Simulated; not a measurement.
# CH3NSSi: the cost of one run

Program: the Python package of the program. Level of theory: MP2/def2-SVPD. These are calculated values, not measurements.

## (1) The system

Bond lengths: N1–C2 1.205 Å, C2–S3 1.690 Å, S3–Si4 2.068 Å, Si4–H5 1.554 Å, Si4–H6 1.506 Å, Si4–H7 1.455 Å. Angles: N1–C2–S3 178.8°, C2–S3–Si4 100.0°, S3–Si4–H5 108.2°, S3–Si4–H6 110.4°, S3–Si4–H7 112.5°, H5–Si4–H6 105.8°, H5–Si4–H7 108.7°, H6–Si4–H7 110.9°.

No structure file is read: the coordinates are typed or built in the script.

## (2) The script

Input file field.py:

```python
"""Dipole of CH3NSSi in the field of point charges."""

import dft as az
import numpy as np


def main() -> None:
    system = (
        az.Crystal.molecule()
        .atom("N", (1.0554, -2.5379, 0.8016))
        .atom("C", (0.8814, -1.3587, 0.9786))
        .atom("S", (0.6715, 0.2988, 1.2353))
        .atom("Si", (-0.387, 0.7968, -0.47))
        .atom("H", (-1.7328, 0.0192, -0.4496))
        .atom("H", (-0.7572, 2.2563, -0.4514))
        .atom("H", (0.3299, 0.4575, -1.6902))
    )

    calc = system.calculation()
    calc = calc.basis(gaussian="def2-SVPD").correlation("MP2")
    calc = calc.forces()
    # charges +q and -q at -R and +R make a nearly even field 2 k q / R^2 at the centre
    centre = np.mean([site.position_ang for site in system.cartesian_sites], axis=0)
    field = 2 * 14.399645 * 2.0 / 25.0 ** 2


    def dipole(axis, sign):
        arm = 25.0 * np.eye(3)[axis]
        pair = [{"charge": sign * 2.0, "position_ang": (centre - arm).tolist()}, {"charge": -sign * 2.0, "position_ang": (centre + arm).tolist()}]
        deck = calc.input().set(az.key.basis.gaussian.point_charges, pair)
        return np.array(az.Session.from_dict(deck).plan().execute().report["charge_distribution"]["dipole_moment_e_ang"])


    print(f"field {field:.4f} V/A")
    alpha = np.array([(dipole(axis, 1) - dipole(axis, -1)) / (2 * field) * 14.399645 for axis in range(3)])
    print("polarisability tensor (A^3)")
    print(np.array2string(alpha, precision=3, suppress_small=True))
    print(f"mean {np.trace(alpha) / 3:.3f} A^3 = {np.trace(alpha) / 3 / 0.14818471:.2f} bohr^3")


if __name__ == "__main__":
    main()
```

## (3) What the engine is handed

The engine receives this input (first run):

```yaml
crystal:
  periodic: [false, false, false]
  atoms:
    - { symbol: "N", position_ang: [1.0554, -2.5379, 0.8016] }
    - { symbol: C, position_ang: [0.8814, -1.3587, 0.9786] }
    - { symbol: S, position_ang: [0.6715, 0.2988, 1.2353] }
    - { symbol: Si, position_ang: [-0.387, 0.7968, -0.47] }
    - { symbol: H, position_ang: [-1.7328, 0.0192, -0.4496] }
    - { symbol: H, position_ang: [-0.7572, 2.2563, -0.4514] }
    - { symbol: H, position_ang: [0.3299, 0.4575, -1.6902] }
basis:
  gaussian:
    orbitals: def2-SVPD
    point_charges:
      - { charge: 2.0, position_ang: [-24.991257142857144, -0.009714285714285722, -0.006528571428571376] }
      - { charge: -2.0, position_ang: [25.008742857142856, -0.009714285714285722, -0.006528571428571376] }
correlation:
  method: mp2
output:
  forces: true
```

## (4) The run

On the command line:

```
> python field.py
```

What time and memory should one allow on 1 thread of Arm Neoverse V1, shared host?

About 34 s, with a peak of 0.35 GiB.
